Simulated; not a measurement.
**Mn started on an In site in bixbyite In2O3, 80 atoms, charge 0**

Aim: let the atoms about the defect relax, then find its formation energy and its levels in the gap by PBEsol and HSE06.

Program: an electronic-structure code, PAW, plane waves. These are calculated values, not measurements.

### Step 1. The starting cell

80 atoms (31 In, 48 O, 1 Mn); a = 10.161 Å, b = 10.161 Å, c = 10.161 Å, α = 90.00°, β = 90.00°, γ = 90.00°. All atoms were shaken off their sites by about 0.02 Å along each axis. Defect site 1: (0.534, 0.500, 0.250).

Steps to follow: (2) PBEsol relaxation at the single k point (¼, ¼, ¼), on 1 × NVIDIA GB200 with 8 threads of Arm Neoverse-V2; (3) HSE06 single point at the single k point (¼, ¼, ¼), on 1 × NVIDIA GB200 with 8 threads of Arm Neoverse-V2.

### Step 2. PBEsol relaxation in the fixed cell

in.yaml

```yaml
crystal:
  lattice:
    - [10.161438, 0.000000, 0.000000]
    - [0.000000, 10.161438, 0.000000]
    - [0.000000, 0.000000, 10.161438]
  atoms:
    - { symbol: In, position: [0.250078, 0.248614, 0.250755] }
    - { symbol: In, position: [0.468539, 0.999753, 0.251712] }
    - { symbol: In, position: [0.036073, 0.999836, 0.748604] }
    - { symbol: In, position: [0.249114, 0.466650, 0.001008] }
    - { symbol: In, position: [0.749741, 0.032899, 0.000027] }
    - { symbol: In, position: [0.998599, 0.248431, 0.462088] }
    - { symbol: In, position: [0.998724, 0.751383, 0.035479] }
    - { symbol: In, position: [0.033649, 0.502423, 0.251298] }
    - { symbol: In, position: [0.249570, 0.033647, 0.502088] }
    - { symbol: In, position: [0.500838, 0.250518, 0.033824] }
    - { symbol: In, position: [0.746416, 0.536155, 0.006311] }
    - { symbol: In, position: [0.253319, 0.966338, 0.996130] }
    - { symbol: In, position: [0.501690, 0.248003, 0.535905] }
    - { symbol: In, position: [0.536058, 0.998260, 0.748396] }
    - { symbol: In, position: [0.965626, 0.998284, 0.246462] }
    - { symbol: In, position: [0.751653, 0.246995, 0.253947] }
    - { symbol: In, position: [0.748027, 0.466617, 0.500441] }
    - { symbol: In, position: [0.250678, 0.533416, 0.500637] }
    - { symbol: In, position: [0.001625, 0.749555, 0.533196] }
    - { symbol: In, position: [0.002761, 0.251017, 0.965078] }
    - { symbol: In, position: [0.250607, 0.750762, 0.251611] }
    - { symbol: In, position: [0.501917, 0.750506, 0.464952] }
    - { symbol: In, position: [0.247005, 0.248078, 0.748211] }
    - { symbol: In, position: [0.469458, 0.500048, 0.749396] }
    - { symbol: In, position: [0.750332, 0.748729, 0.751097] }
    - { symbol: In, position: [0.249668, 0.751508, 0.743906] }
    - { symbol: In, position: [0.748082, 0.748259, 0.247792] }
    - { symbol: In, position: [0.749593, 0.250803, 0.748287] }
    - { symbol: In, position: [0.967873, 0.501842, 0.751968] }
    - { symbol: In, position: [0.746580, 0.966186, 0.499827] }
    - { symbol: In, position: [0.500959, 0.751186, 0.968422] }
    - { symbol: O, position: [0.387832, 0.153480, 0.379548] }
    - { symbol: O, position: [0.612795, 0.346659, 0.381350] }
    - { symbol: O, position: [0.111522, 0.153400, 0.615650] }
    - { symbol: O, position: [0.382221, 0.389059, 0.155657] }
    - { symbol: O, position: [0.382377, 0.609513, 0.343725] }
    - { symbol: O, position: [0.617530, 0.108121, 0.154974] }
    - { symbol: O, position: [0.156825, 0.382710, 0.392067] }
    - { symbol: O, position: [0.344190, 0.378231, 0.607219] }
    - { symbol: O, position: [0.151677, 0.615498, 0.109772] }
    - { symbol: O, position: [0.107090, 0.346832, 0.118051] }
    - { symbol: O, position: [0.118481, 0.107703, 0.347820] }
    - { symbol: O, position: [0.346192, 0.118054, 0.111557] }
    - { symbol: O, position: [0.610243, 0.652488, 0.119841] }
    - { symbol: O, position: [0.387993, 0.848542, 0.116765] }
    - { symbol: O, position: [0.844615, 0.883946, 0.111019] }
    - { symbol: O, position: [0.657411, 0.383455, 0.108143] }
    - { symbol: O, position: [0.882882, 0.112855, 0.844302] }
    - { symbol: O, position: [0.654033, 0.117661, 0.611202] }
    - { symbol: O, position: [0.843601, 0.118838, 0.388034] }
    - { symbol: O, position: [0.378647, 0.112968, 0.655660] }
    - { symbol: O, position: [0.888349, 0.344270, 0.618166] }
    - { symbol: O, position: [0.889893, 0.154807, 0.123401] }
    - { symbol: O, position: [0.883145, 0.388276, 0.348968] }
    - { symbol: O, position: [0.881081, 0.609753, 0.155638] }
    - { symbol: O, position: [0.109946, 0.843702, 0.880650] }
    - { symbol: O, position: [0.120563, 0.610508, 0.657211] }
    - { symbol: O, position: [0.117597, 0.390294, 0.844730] }
    - { symbol: O, position: [0.109312, 0.652023, 0.382440] }
    - { symbol: O, position: [0.616969, 0.888084, 0.342431] }
    - { symbol: O, position: [0.115497, 0.892861, 0.154250] }
    - { symbol: O, position: [0.348819, 0.882385, 0.389520] }
    - { symbol: O, position: [0.156852, 0.881557, 0.612714] }
    - { symbol: O, position: [0.341695, 0.617666, 0.889723] }
    - { symbol: O, position: [0.391965, 0.341333, 0.878530] }
    - { symbol: O, position: [0.609563, 0.156852, 0.881574] }
    - { symbol: O, position: [0.152943, 0.118360, 0.893768] }
    - { symbol: O, position: [0.893949, 0.655951, 0.882483] }
    - { symbol: O, position: [0.880885, 0.890850, 0.654845] }
    - { symbol: O, position: [0.653766, 0.881191, 0.888614] }
    - { symbol: O, position: [0.606493, 0.844990, 0.618425] }
    - { symbol: O, position: [0.386047, 0.657799, 0.617597] }
    - { symbol: O, position: [0.888158, 0.845313, 0.383606] }
    - { symbol: O, position: [0.618163, 0.608267, 0.842944] }
    - { symbol: O, position: [0.617097, 0.390444, 0.651952] }
    - { symbol: O, position: [0.384791, 0.889426, 0.844339] }
    - { symbol: O, position: [0.847639, 0.618472, 0.607551] }
    - { symbol: O, position: [0.653595, 0.619101, 0.392086] }
    - { symbol: O, position: [0.846777, 0.380808, 0.891720] }
    - { symbol: Mn, position: [0.532977, 0.501701, 0.251912] }
  symmetry: { detect: false }
kpoints:
  mp_grid: { grid: [1, 1, 1], shift: [0.25, 0.25, 0.25] }
hamiltonian:
  xc: pbesol
scf:
  occupations: { method: fermi_dirac, width: 0.01 }
relax:
  f_tol: 0.03
  max_steps: 80
  escape_saddle: false
  adjacent_minimum: "off"
output:
  forces: true
  eigenvalues: true
  populations: true
```

Command:

```bash
> dft run in.yaml --threads 8 --pin off --max-ram 118750MiB --runs-dir r --events-out ev --progress --plain --backend cuda --devices 0, --max-vram 170GiB
```

Further steps of the session: HSE06 on the final geometry.

**Question.** What will these runs give? Wanted: for each run, formation energy; host gap; top filled to lowest empty.

**Answer**, as computed:

```
             level         time  formation energy (eV)  host gap (eV)  top filled to lowest empty (eV)
PBEsol, relaxation  8.3 s (GPU)                   2.31           1.02                             0.06
             HSE06   66 s (GPU)                   1.73           2.62                             2.00
```

```
     quantity                             value
   relaxation  6 recorded steps, 1.79 eV gained
largest shift                      0.26 Å (O33)
```

**Reading.** The relaxation lowers the energy by 1.79 eV; the largest shift is 0.26 Å (O33). The formation energy goes from 2.31 eV (PBEsol) to 1.73 eV (HSE06). The reservoirs are the elements' reference phases; where the defect changes the composition, the value depends on that choice. HSE06 puts 3 localised levels over 0.1 eV inside the gap, at 0.13 (filled), 1.41 (filled), 1.56 (filled) eV, the tightest of them shared by about 2 atoms. Those within 0.2 eV of an edge lie within the error of lining up the edges. The host's edges were read at Γ, so band-like levels at this k point need not coincide with them. Finite-cell errors of some tenths of an eV remain in such numbers.

No run allows spin polarisation, though the cell holds Mn.
